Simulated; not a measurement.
# PrBr3: a trial structure relaxed

The task: take a trial cell of PrBr3 to zero force and stress.

Program: an electronic-structure code. Level of theory: DFT PBE, scalar-relativistic, plane waves, PAW; 4f electrons in the core of a trivalent norm-conserving potential. These are calculated values, not measurements.

## (1) Starting point

Symmetry: Pm-3n, No. 223, cubic system. The conventional cell has a = 6.480 Å, b = 6.480 Å, c = 6.480 Å, α = 90.00°, β = 90.00°, γ = 90.00°. Around Pr (site symmetry m-3) lie 12 Br at 3.62 Å. Br (site symmetry -4m2) has 2 Br at 3.24 Å and 4 Pr at 3.62 Å in its first shell of neighbours.

Coordinates:

```
CELL_PARAMETERS angstrom
6.47958 0.00000 0.00000
0.00000 6.47958 0.00000
0.00000 0.00000 6.47958
ATOMIC_POSITIONS crystal
Pr 0.00000 0.00000 0.00000
Pr 0.50000 0.50000 0.50000
Br 0.25000 0.00000 0.50000
Br 0.50000 0.75000 0.00000
Br 0.75000 0.00000 0.50000
Br 0.50000 0.25000 0.00000
Br 0.00000 0.50000 0.75000
Br 0.00000 0.50000 0.25000
```

Recipe of the guess: species swapped into a database cell of Cr3Os (Pm-3n, No. 223), with Br on the Cr sites and Pr on the Os sites. Its size is a rough estimate.

## (2) A first look at the guess

The input, input.yaml:

```yaml
crystal:
  lattice:
    - [6.47957864, 0.0, 0.0]
    - [0.0, 6.47957864, 0.0]
    - [0.0, 0.0, 6.47957864]
  atoms:
    - { symbol: Pr, position: [0.0, 0.0, 0.0] }
    - { symbol: Pr, position: [0.5, 0.5, 0.5] }
    - { symbol: Br, position: [0.25, 0.0, 0.5] }
    - { symbol: Br, position: [0.5, 0.75, 0.0] }
    - { symbol: Br, position: [0.75, 0.0, 0.5] }
    - { symbol: Br, position: [0.5, 0.25, 0.0] }
    - { symbol: Br, position: [0.0, 0.5, 0.75] }
    - { symbol: Br, position: [0.0, 0.5, 0.25] }
basis:
  ecutwfc: 660
kpoints:
  mp_grid: { grid: [4, 4, 4] }
hamiltonian:
  xc: pbe
  pseudopotentials:
    kind: paw
    paw: { Pr: "pseudopotentials/pbe/nc/lanthanide_3plus/Pr.nc.paw" }
scf:
  occupations: { method: gaussian, width: 0.1 }
  lower_state_search: "off"
output:
  forces: true
  stress: true
  eigenvalues: true
```

Run with:

```console
$ dft run input.yaml --threads 1 --pin off --max-ram 2560MiB --backend cpu --events-out ev --progress --plain --runs-dir out
```

The program printed, shortened:

```text
[...]
SCF converged after 8 iterations
Free energy (F): -18714.242870 eV
[...]
E sigma→0 (E₀):  -18714.242870 eV
Fermi energy:    5.739374 eV
[...]
--- Forces (eV/Å), atoms counted from 1 ---
  atom   1  Pr     0.00000000     0.00000000     0.00000000
  atom   2  Pr     0.00000000     0.00000000     0.00000000
  atom   3  Br     0.00000000    -0.00000000     0.00000000
  atom   4  Br     0.00000000     0.00000000     0.00000000
  atom   5  Br     0.00000000     0.00000000     0.00000000
  atom   6  Br    -0.00000000     0.00000000     0.00000000
  atom   7  Br     0.00000000     0.00000000     0.00000000
  atom   8  Br    -0.00000000     0.00000000    -0.00000000
[...]
--- Stress (GPa, compression-positive) ---
       -6.196980       0.000000       0.000000
        0.000000      -6.196980       0.000000
        0.000000       0.000000      -6.196980
  P = ⅓ Tr σ = -6.1970 GPa (-61.970 kbar)
--- Band table (eV; the first three rows and the last of 10) ---
[...]
```

It took 21 s on 1 thread of Intel Xeon at 2.70GHz, shared host; peak memory 0.64 GiB.

The probe gives pressure -6.2 GPa, largest force 0.00 eV/Å, gap on this mesh 0.89 eV. A guess like this is first relaxed loosely on the coarse mesh.

## (3) A loose first relaxation

Edit input.yaml of step 2 so:

```diff
@@ -30 +30,6 @@
   eigenvalues: true
+relax:
+  adjacent_minimum: "off"
+  f_tol: 0.04
+  max_steps: 70
+  cell: { stress_tol: 0.4 }
```

Run with:

```console
$ dft run input.yaml --threads 1 --pin off --max-ram 2560MiB --backend cpu --events-out ev --progress --plain --runs-dir out
```

The program printed:

```text
Warning: RAYON_NUM_THREADS=1 ignored (pool sized by the plan → 1); use --threads N
Pr: read from a norm-conserving record beside PAW files; such a site has no one-centre terms, and under a hybrid no exact exchange with its core (scaled_semilocal), whatever hamiltonian.pseudopotentials.frozen_core_exchange says
Engine: dft, x86_64-unknown-linux-gnu
Pseudopotentials: kind: paw
Pseudopotential: Pr, nc, valence charge 11, recommended cutoff 653.07327 eV (normal), <dir>
Pseudopotential: Br, paw, valence charge 7, recommended cutoff 420 eV (normal), Br.paw
Functional definition: PBE
  parameter kappa = 0.804
  parameter beta = 0.06672455060314922
  exchange = pbe_x(kappa = kappa, mu = beta*pi^2/3)
  correlation = pbe_c(beta = beta)
Crystal: 8 atoms, lattice volume = 272.045 Å³
Basis set: ecut = 660 eV, 10443 PW (Γ), exchange–correlation on 120×120×120 points (8 copies of the dense FFT grid, shifted against one another)
Bands: 40, of which v1, the nominal top of the filled ones, is band 32 counted from 1 (31 counted from 0)
Symmetry: 48 space group operations
Space group: Pm-3n (ITA 223), of the structure as read, at distance tolerance 6.5e-5 Å
k-points: 10 of 64
Non-local potential: Pr, projectors of the file, l = 0: 2, l = 1: 2, l = 2: 2, l = 3: 1
Non-local potential: Br, projectors of the file, l = 0: 2, l = 1: 2, l = 2: 2
PAW form: soft (Blöchl's): semilocal exchange-correlation on the pseudo side does not see the compensation charge
PAW one-centre angular grid: Br, 110 points (default); XC on 64 Gauss nodes
Initial density: superposition of atomic densities (chi_scale 0.1, normalization cell, long waves kept (reshape's long-wave potential 0.00 eV rms))
Initial wavefunctions: pseudopotential atomic-orbital guess
Functional: x = pbe(κ = 0.804, μ = 0.2195149727645171), c = pbe(β = 0.06672455060314922)
SCF iter   1: F=—  HF=-18715.009318 eV  |F-HF|=—  |Δ(HF+E_count)|=         —  Δρ=2.72e-2  dr2=4.70e0  ethr=3.10e-3  ⟨swp⟩=5.9  Hψ=1503  notcnv=0
preconditioner: auto → Resta (q_TF=auto, 2.144 Å⁻¹)  ε∞=7.3  [insulator: Δε(μ)=0.197 eV  Ē_g=6.233 eV  σ=0.100 eV  W_gap=0.60  n_scr=32 (ndim 8)  ℏωp=15.6 eV  f_vac=0.000  D(μ)=1.90/eV (n_scr^D=6)  ε∞_Penn≈7.3]
SCF iter   2: F=—  HF=-18714.235304 eV  |F-HF|=—  |Δ(HF+E_count)|=   7.74e-1  Δρ=9.08e-3  dr2=2.34e-1  ethr=3.10e-3  ⟨swp⟩=3.0  Hψ=599  notcnv=0  defer=15
SCF iter   3: F=—  HF=-18714.227702 eV  |F-HF|=—  |Δ(HF+E_count)|=   7.60e-3  Δρ=3.60e-3  dr2=3.33e-2  ethr=3.65e-4  ⟨swp⟩=2.7  Hψ=654  notcnv=0  defer=15
SCF iter   4: F=—  HF=-18714.242935 eV  |F-HF|=—  |Δ(HF+E_count)|=   1.52e-2  Δρ=7.45e-4  dr2=3.70e-3  ethr=5.20e-5  ⟨swp⟩=2.0  Hψ=672  notcnv=0  defer=15
SCF iter   5: F=—  HF=-18714.242997 eV  |F-HF|=—  |Δ(HF+E_count)|=   6.19e-5  Δρ=2.13e-4  dr2=4.30e-4  ethr=5.78e-6  ⟨swp⟩=2.7  Hψ=649  notcnv=0  defer=15
SCF iter   6: F=—  HF=-18714.242969 eV  |F-HF|=—  |Δ(HF+E_count)|=   2.81e-5  Δρ=4.19e-5  dr2=1.46e-5  ethr=6.72e-7  ⟨swp⟩=2.0  Hψ=513  notcnv=0  defer=15
SCF iter   7: F=—  HF=-18714.242870 eV  |F-HF|=—  |Δ(HF+E_count)|=   9.87e-5  Δρ=7.13e-6  dr2=1.45e-7  ethr=2.29e-8  ⟨swp⟩=2.2  Hψ=694  notcnv=0  defer=15
SCF iter   8: F=-18714.242870 eV  HF=-18714.242870 eV  |F-HF|=1.75e-8  |Δ(HF+E_count)|=   4.97e-8  Δρ=2.16e-6  dr2=3.13e-8  ethr=1.56e-10  ⟨swp⟩=10.2  Hψ=2080  notcnv=0
SCF 1 converged in 8 iterations: F = -18714.242870 eV  dr2 = 3.13e-8
relax step   1: F+E_penalty+E_count = -18714.24287017 eV  Δ(F+E_penalty+E_count) = +0.000e0 eV  max|allowed force component| = 7.879e-18 eV/Å  Δτ_max = 0.0000 Å  P = -6.197 GPa  Ω = 272.045 Å³  (8 SCF iters, dr2 threshold 1.00e-7 eV, accepted)
Crystal: 8 atoms, lattice volume = 234.166 Å³
Basis set: ecut = 660 eV, 9045 PW (Γ), exchange–correlation on 120×120×120 points (8 copies of the dense FFT grid, shifted against one another)
Initial density: handed on by an earlier stage of this run
Initial wavefunctions: those handed on with the density
iter 1 solved again at ethr=8.69e-4 eV; its pass at ethr=3.10e-3 eV (dr2=5.56e-1 eV) is discarded
SCF iter   1: F=—  HF=-18715.489060 eV  |F-HF|=—  |Δ(HF+E_count)|=         —  Δρ=8.10e-3  dr2=5.56e-1  ethr=8.69e-4  ⟨swp⟩=1.0  Hψ=2284  notcnv=0
preconditioner: auto → Resta (q_TF=auto, 2.198 Å⁻¹)  ε∞=6.0  [insulator: Δε(μ)=0.451 eV  Ē_g=7.510 eV  σ=0.100 eV  W_gap=1.00  n_scr=32 (ndim 8)  ℏωp=16.8 eV  f_vac=0.000  D(μ)=0.01/eV (n_scr^D=0)  ε∞_Penn≈6.0]
SCF iter   2: F=—  HF=-18715.361303 eV  |F-HF|=—  |Δ(HF+E_count)|=   1.28e-1  Δρ=3.00e-3  dr2=5.77e-2  ethr=8.69e-4  ⟨swp⟩=3.0  Hψ=664  notcnv=0
SCF iter   3: F=—  HF=-18715.345271 eV  |F-HF|=—  |Δ(HF+E_count)|=   1.60e-2  Δρ=1.25e-3  dr2=7.60e-3  ethr=9.01e-5  ⟨swp⟩=2.6  Hψ=588  notcnv=0
SCF iter   4: F=—  HF=-18715.343705 eV  |F-HF|=—  |Δ(HF+E_count)|=   1.57e-3  Δρ=2.65e-4  dr2=1.40e-4  ethr=1.19e-5  ⟨swp⟩=2.8  Hψ=788  notcnv=0
SCF iter   5: F=—  HF=-18715.343709 eV  |F-HF|=—  |Δ(HF+E_count)|=   3.81e-6  Δρ=5.99e-5  dr2=9.41e-6  ethr=2.19e-7  ⟨swp⟩=2.0  Hψ=665  notcnv=0
SCF iter   6: F=-18715.343724 eV  HF=-18715.343724 eV  |F-HF|=3.34e-7  |Δ(HF+E_count)|=   1.47e-5  Δρ=1.38e-5  dr2=3.15e-7  ethr=1.25e-9  ⟨swp⟩=8.0  Hψ=2106  notcnv=0
SCF 2 converged in 6 iterations: F = -18715.343724 eV  dr2 = 3.15e-7
relax step   2: F+E_penalty+E_count = -18715.34372396 eV  Δ(F+E_penalty+E_count) = -1.101e0 eV  max|allowed force component| = 3.683e-17 eV/Å  Δτ_max = 0.0000 Å  P = -2.513 GPa  Ω = 234.166 Å³  energy of the carried Pulay correction = +3.303e-4 eV  (6 SCF iters, dr2 threshold 8.00e-7 eV, accepted)
Crystal: 8 atoms, lattice volume = 213.911 Å³
Basis set: ecut = 660 eV, 8217 PW (Γ), exchange–correlation on 120×120×120 points (8 copies of the dense FFT grid, shifted against one another)
iter 1 solved again at ethr=3.23e-4 eV; its pass at ethr=3.10e-3 eV (dr2=2.07e-1 eV) is discarded
SCF iter   1: F=—  HF=-18715.487986 eV  |F-HF|=—  |Δ(HF+E_count)|=         —  Δρ=5.28e-3  dr2=2.08e-1  ethr=3.23e-4  ⟨swp⟩=2.0  Hψ=2191  notcnv=0
preconditioner: auto → Resta (q_TF=auto, 2.231 Å⁻¹)  ε∞=5.7  [insulator: Δε(μ)=0.498 eV  Ē_g=8.144 eV  σ=0.100 eV  W_gap=1.00  n_scr=32 (ndim 8)  ℏωp=17.6 eV  f_vac=0.000  D(μ)=0.00/eV (n_scr^D=0)  ε∞_Penn≈5.7]
SCF iter   2: F=—  HF=-18715.437762 eV  |F-HF|=—  |Δ(HF+E_count)|=   5.02e-2  Δρ=2.19e-3  dr2=2.86e-2  ethr=3.23e-4  ⟨swp⟩=2.1  Hψ=462  notcnv=0
SCF iter   3: F=—  HF=-18715.429592 eV  |F-HF|=—  |Δ(HF+E_count)|=   8.17e-3  Δρ=8.07e-4  dr2=2.65e-3  ethr=4.47e-5  ⟨swp⟩=2.3  Hψ=571  notcnv=0
SCF iter   4: F=—  HF=-18715.429214 eV  |F-HF|=—  |Δ(HF+E_count)|=   3.78e-4  Δρ=1.82e-4  dr2=5.73e-5  ethr=4.14e-6  ⟨swp⟩=2.3  Hψ=700  notcnv=0
SCF iter   5: F=—  HF=-18715.429156 eV  |F-HF|=—  |Δ(HF+E_count)|=   5.77e-5  Δρ=3.93e-5  dr2=3.50e-6  ethr=8.95e-8  ⟨swp⟩=2.0  Hψ=655  notcnv=0
SCF iter   6: F=-18715.429161 eV  HF=-18715.429161 eV  |F-HF|=9.02e-8  |Δ(HF+E_count)|=   4.85e-6  Δρ=9.07e-6  dr2=1.16e-7  ethr=1.25e-9  ⟨swp⟩=8.1  Hψ=2108  notcnv=0
SCF 3 converged in 6 iterations: F = -18715.429161 eV  dr2 = 1.16e-7
relax step   3: F+E_penalty+E_count = -18715.42916119 eV  Δ(F+E_penalty+E_count) = -8.544e-2 eV  max|allowed force component| = 5.110e-17 eV/Å  Δτ_max = 0.0000 Å  P = +1.500 GPa  Ω = 213.911 Å³  energy of the carried Pulay correction = +5.282e-4 eV  (6 SCF iters, dr2 threshold 8.00e-7 eV, accepted)
Crystal: 8 atoms, lattice volume = 221.059 Å³
Basis set: ecut = 660 eV, 8409 PW (Γ), exchange–correlation on 120×120×120 points (8 copies of the dense FFT grid, shifted against one another)
iter 1 solved again at ethr=4.49e-5 eV; its pass at ethr=3.10e-3 eV (dr2=2.88e-2 eV) is discarded
SCF iter   1: F=—  HF=-18715.466510 eV  |F-HF|=—  |Δ(HF+E_count)|=         —  Δρ=1.88e-3  dr2=2.78e-2  ethr=4.49e-5  ⟨swp⟩=2.0  Hψ=1977  notcnv=0
preconditioner: auto → Resta (q_TF=auto, 2.219 Å⁻¹)  ε∞=5.4  [insulator: Δε(μ)=0.870 eV  Ē_g=8.264 eV  σ=0.100 eV  W_gap=1.00  n_scr=32 (ndim 8)  ℏωp=17.3 eV  f_vac=0.000  D(μ)=0.00/eV (n_scr^D=0)  ε∞_Penn≈5.4]
SCF iter   2: F=—  HF=-18715.459526 eV  |F-HF|=—  |Δ(HF+E_count)|=   6.98e-3  Δρ=8.41e-4  dr2=4.74e-3  ethr=4.34e-5  ⟨swp⟩=2.3  Hψ=473  notcnv=0
SCF iter   3: F=—  HF=-18715.458196 eV  |F-HF|=—  |Δ(HF+E_count)|=   1.33e-3  Δρ=2.91e-4  dr2=3.06e-4  ethr=7.40e-6  ⟨swp⟩=2.4  Hψ=610  notcnv=0
SCF iter   4: F=—  HF=-18715.458087 eV  |F-HF|=—  |Δ(HF+E_count)|=   1.09e-4  Δρ=5.26e-5  dr2=6.23e-6  ethr=4.78e-7  ⟨swp⟩=2.1  Hψ=677  notcnv=0
SCF iter   5: F=-18715.458093 eV  HF=-18715.458093 eV  |F-HF|=3.77e-8  |Δ(HF+E_count)|=   6.21e-6  Δρ=1.13e-5  dr2=2.87e-7  ethr=1.25e-9  ⟨swp⟩=8.6  Hψ=2097  notcnv=0
SCF 4 converged in 5 iterations: F = -18715.458093 eV  dr2 = 2.87e-7
relax step   4: F+E_penalty+E_count = -18715.45809306 eV  Δ(F+E_penalty+E_count) = -2.893e-2 eV  max|allowed force component| = 3.881e-17 eV/Å  Δτ_max = 0.0000 Å  P = -0.152 GPa  Ω = 221.059 Å³  energy of the carried Pulay correction = +4.565e-4 eV  (5 SCF iters, dr2 threshold 8.00e-7 eV, accepted)
Basis set: ecut = 660 eV, 8409 PW (Γ), exchange–correlation on 108×108×108 points (8 copies of the dense FFT grid, shifted against one another)
Initial wavefunctions: pseudopotential atomic-orbital guess (no wavefunctions were taken with the density)
iter 1 solved again at ethr=1.26e-7 eV; its pass at ethr=3.10e-3 eV (dr2=8.05e-5 eV) is discarded
SCF iter   1: F=—  HF=-18715.457132 eV  |F-HF|=—  |Δ(HF+E_count)|=         —  Δρ=5.71e-5  dr2=6.25e-7  ethr=1.26e-7  ⟨swp⟩=4.4  Hψ=3188  notcnv=0
preconditioner: auto → Resta (q_TF=auto, 2.219 Å⁻¹)  ε∞=5.5  [insulator: Δε(μ)=0.778 eV  Ē_g=8.178 eV  σ=0.100 eV  W_gap=1.00  n_scr=32 (ndim 8)  ℏωp=17.3 eV  f_vac=0.000  D(μ)=0.00/eV (n_scr^D=0)  ε∞_Penn≈5.5]
SCF iter   2: F=—  HF=-18715.457339 eV  |F-HF|=—  |Δ(HF+E_count)|=   2.07e-4  Δρ=2.98e-5  dr2=1.47e-7  ethr=9.77e-10  ⟨swp⟩=2.2  Hψ=716  notcnv=0
SCF iter   3: F=—  HF=-18715.457340 eV  |F-HF|=—  |Δ(HF+E_count)|=   1.35e-6  Δρ=3.16e-6  dr2=6.92e-9  ethr=2.29e-10  ⟨swp⟩=2.0  Hψ=717  notcnv=0
SCF iter   4: F=-18715.457340 eV  HF=-18715.457340 eV  |F-HF|=1.14e-9  |Δ(HF+E_count)|=   1.94e-8  Δρ=7.24e-7  dr2=7.77e-10  ethr=8.00e-12  ⟨swp⟩=5.0  Hψ=1503  notcnv=0
SCF 5 converged in 4 iterations: F = -18715.457340 eV  dr2 = 7.77e-10
relax step   5: F+E_penalty+E_count = -18715.45733994 eV  Δ(F+E_penalty+E_count) = +7.531e-4 eV  max|allowed force component| = 3.643e-17 eV/Å  Δτ_max = 0.0000 Å  P = -0.150 GPa  Ω = 221.059 Å³  stress off target by 1.50e-1 GPa  SCF on the basis re-selected at this cell (its energy is not comparable with the rows above)  (4 SCF iters)
basis re-selected at this cell: Δ(F+E_penalty+E_count) = +7.531e-4 eV, ΔP = +0.002 GPa vs the last step (what re-selecting the basis moved, of the pressure what is left beyond the Pulay correction that the steps carried, after the strain that the cell walked since its last selection, with what the two solves' SCF thresholds leave and, on support functions, any second-order correction that the steps lacked; it is no measure of the basis error at this ecutwfc). The dense FFT grid was sized anew with the basis: this SCF ran on 54×54×54 points, the steps before it on 60×60×60, so part of this shift can come from that change (see relax.cell in the input reference). This SCF's stress stands 1.50e-1 GPa from its target on what of the cell is left free (relax.cell.stress_tol is 4.00e-1 GPa) and its largest allowed force component is 3.64e-17 eV/Å (relax.f_tol is 4.00e-2 eV/Å): within both
SCF converged after 4 iterations
Free energy (F): -18715.457340 eV
Harris-Foulkes:  -18715.457340 eV  (|F-HF|=1.14e-9)
Internal energy: -18715.457340 eV  (E = F + TS)
E sigma→0 (E₀):  -18715.457340 eV
Fermi energy:    8.432396 eV
--- Per-component energies (eV) ---
  E_band       = -184.739759
  E_kinetic    = 1259.168518
  E_local      = -1831.402036  (includes V_loc(G=0)·N_el)
  E_nonlocal   = 547.527418
  E_hartree    = 439.204182
  E_xc         = -2051.873593
  E_vxc        = -968.042933  (∫ρ·V_xc dr)
  E_paw        = -13480.666412  (= ΣΔE_a)
  E_vpaw       = -70.399215  (= ΣTr[D̂ρ^β])
  E_aug_tail   = -0.000000  (compensation charges beyond the density's cutoff)
  E_ewald      = -3597.415417
  E_smearing   = -0.000000  (= −TS)
  E_closure    = 0.000000  (closes the sum)
  Σ components = -18715.457340   (vs F -18715.457340, Δ=0.00e0)
--- Forces (eV/Å), atoms counted from 1 ---
  atom   1  Pr     0.00000000     0.00000000     0.00000000
  atom   2  Pr    -0.00000000    -0.00000000     0.00000000
  atom   3  Br    -0.00000000     0.00000000    -0.00000000
  atom   4  Br     0.00000000    -0.00000000    -0.00000000
  atom   5  Br     0.00000000    -0.00000000     0.00000000
  atom   6  Br    -0.00000000     0.00000000     0.00000000
  atom   7  Br    -0.00000000     0.00000000    -0.00000000
  atom   8  Br     0.00000000    -0.00000000     0.00000000
  max |Σ_I F_I| component: 9.25e-18 eV/Å
--- Stress (GPa, compression-positive) ---
       -0.150155      -0.000000       0.000000
       -0.000000      -0.150155      -0.000000
        0.000000      -0.000000      -0.150155
  P = ⅓ Tr σ = -0.1502 GPa (-1.502 kbar)
--- Band table (eV; the first three rows and the last of 10) ---
  k-point 0: bands = ["-30.3840", "-30.3825", "-12.1500", "-12.1500", "-12.1500", "-12.1212", "-12.1212", "-12.1212", "-8.0684", "-7.3942", "-7.3942", "-6.5055", "-6.5055", "-6.5055", "2.3907", "2.3907", "3.0412", "3.1520", "3.1520", "3.1520", "4.0716", "4.0716", "4.0716", "5.2525", "5.2525", "5.2525", "5.2889", "5.2889", "5.2889", "8.0431", "8.0431", "8.0431", "9.4991", "9.4991", "10.0834", "10.4165", "10.4165", "10.4980", "10.4980", "10.4980"]
  k-point 1: bands = ["-30.3837", "-30.3827", "-12.1572", "-12.1448", "-12.1448", "-12.1373", "-12.1244", "-12.1244", "-7.9371", "-7.4486", "-7.2947", "-6.6824", "-6.5168", "-6.5168", "2.4010", "2.4740", "2.9934", "2.9934", "3.2952", "3.6459", "4.2154", "4.3364", "4.3364", "4.6217", "5.0421", "5.2593", "5.2593", "5.4615", "5.4615", "6.7904", "7.9827", "7.9827", "9.4574", "9.9550", "9.9550", "10.0104", "10.1964", "10.2997", "10.5205", "10.5914"]
  k-point 2: bands = ["-30.3832", "-30.3832", "-12.1588", "-12.1588", "-12.1353", "-12.1353", "-12.1321", "-12.1321", "-7.6528", "-7.6528", "-7.0280", "-7.0280", "-6.5281", "-6.5281", "2.4676", "2.4676", "2.8827", "2.8827", "3.9681", "3.9681", "4.5291", "4.5291", "4.5967", "4.5967", "4.8092", "4.8092", "5.2633", "5.2633", "5.7284", "5.7284", "7.8931", "7.8931", "9.3326", "9.3326", "9.7073", "9.7073", "10.3012", "10.3012", "10.5050", "10.5050"]
  k-point 9: bands = ["-30.3830", "-30.3830", "-12.1527", "-12.1527", "-12.1527", "-12.1527", "-12.1527", "-12.1527", "-7.0779", "-7.0779", "-7.0779", "-7.0779", "-7.0779", "-7.0779", "2.6988", "2.6988", "4.2278", "4.2278", "4.2278", "4.2278", "4.2278", "4.2278", "4.8254", "4.8254", "4.8254", "4.8254", "5.2924", "5.2924", "5.2924", "5.2924", "5.2924", "5.2924", "9.6081", "9.6081", "9.6081", "9.6081", "9.6081", "9.6081", "10.4944", "10.4944"]
--- Relaxed structure (4 steps of the walk, 4 accepted, 1 SCFs on fresh bases) ---
  F+E_penalty+E_count = -18715.45733994 eV   max|allowed force component| = 3.643e-17 eV/Å   (the final SCF, on the basis selected at the relaxed cell)
  cell:  # Å, volume = 221.0589 Å³
    - [6.046480576604763, 1.3481509610710651e-33, -5.007417855406814e-33]
    - [1.6049416203226963e-33, 6.046480576604763, 5.7777898331617076e-34]
    - [-5.007417855406814e-33, 5.7777898331617076e-34, 6.046480576604763]
  atoms:
    - { symbol: Pr, position: [8.70793179222382e-37, 2.631730497205394e-35, 3.328365040583294e-36] }
    - { symbol: Pr, position: [0.5, 0.5, 0.5] }
    - { symbol: Br, position: [0.25, 6.687691616427826e-35, 0.5] }
    - { symbol: Br, position: [0.5, 0.7499999999999999, 2.314374760777687e-35] }
    - { symbol: Br, position: [0.7499999999999999, 5.696922488068146e-35, 0.5] }
    - { symbol: Br, position: [0.5, 0.25, 3.800528453317198e-35] }
    - { symbol: Br, position: [-2.83975331224185e-34, 0.5, 0.7499999999999999] }
    - { symbol: Br, position: [-2.6415994865699145e-34, 0.5, 0.25] }
```

Run time: 1.9 min. Hardware: 1 thread of Intel Xeon at 2.70GHz, shared host; peak memory 0.66 GiB.

Step by step:

```csv
step,energy from step 1 (eV/cell),largest force component (eV/Å),pressure (GPa),volume (Å³)
1,0.0000,0.0000,-6.20,272.04
2,-1.1009,0.0000,-2.51,234.17
3,-1.1863,0.0000,1.50,213.91
4,-1.2152,0.0000,-0.15,221.06
5,-1.2145,0.0000,-0.15,221.06
```

Step 1 is the start. Step 5 repeats the geometry before it on a plane-wave basis chosen anew for that cell, so its energy need not be comparable with the rows above.

|  | before | after | change |
| --- | --- | --- | --- |
| a (Å) | 6.480 | 6.046 | -6.7 % |
| b (Å) | 6.480 | 6.046 | -6.7 % |
| c (Å) | 6.480 | 6.046 | -6.7 % |
| volume (Å³/atom) | 34.01 | 27.63 | -18.7 % |
| shortest distance (Å) | 3.240 | 3.023 | -6.7 % |
| space group (0.01 Å) | Pm-3n | Pm-3n | same |

The run keeps the 48 symmetry operations of the start, so it could not have lowered the symmetry.

(Continued in part 2 of 2.)
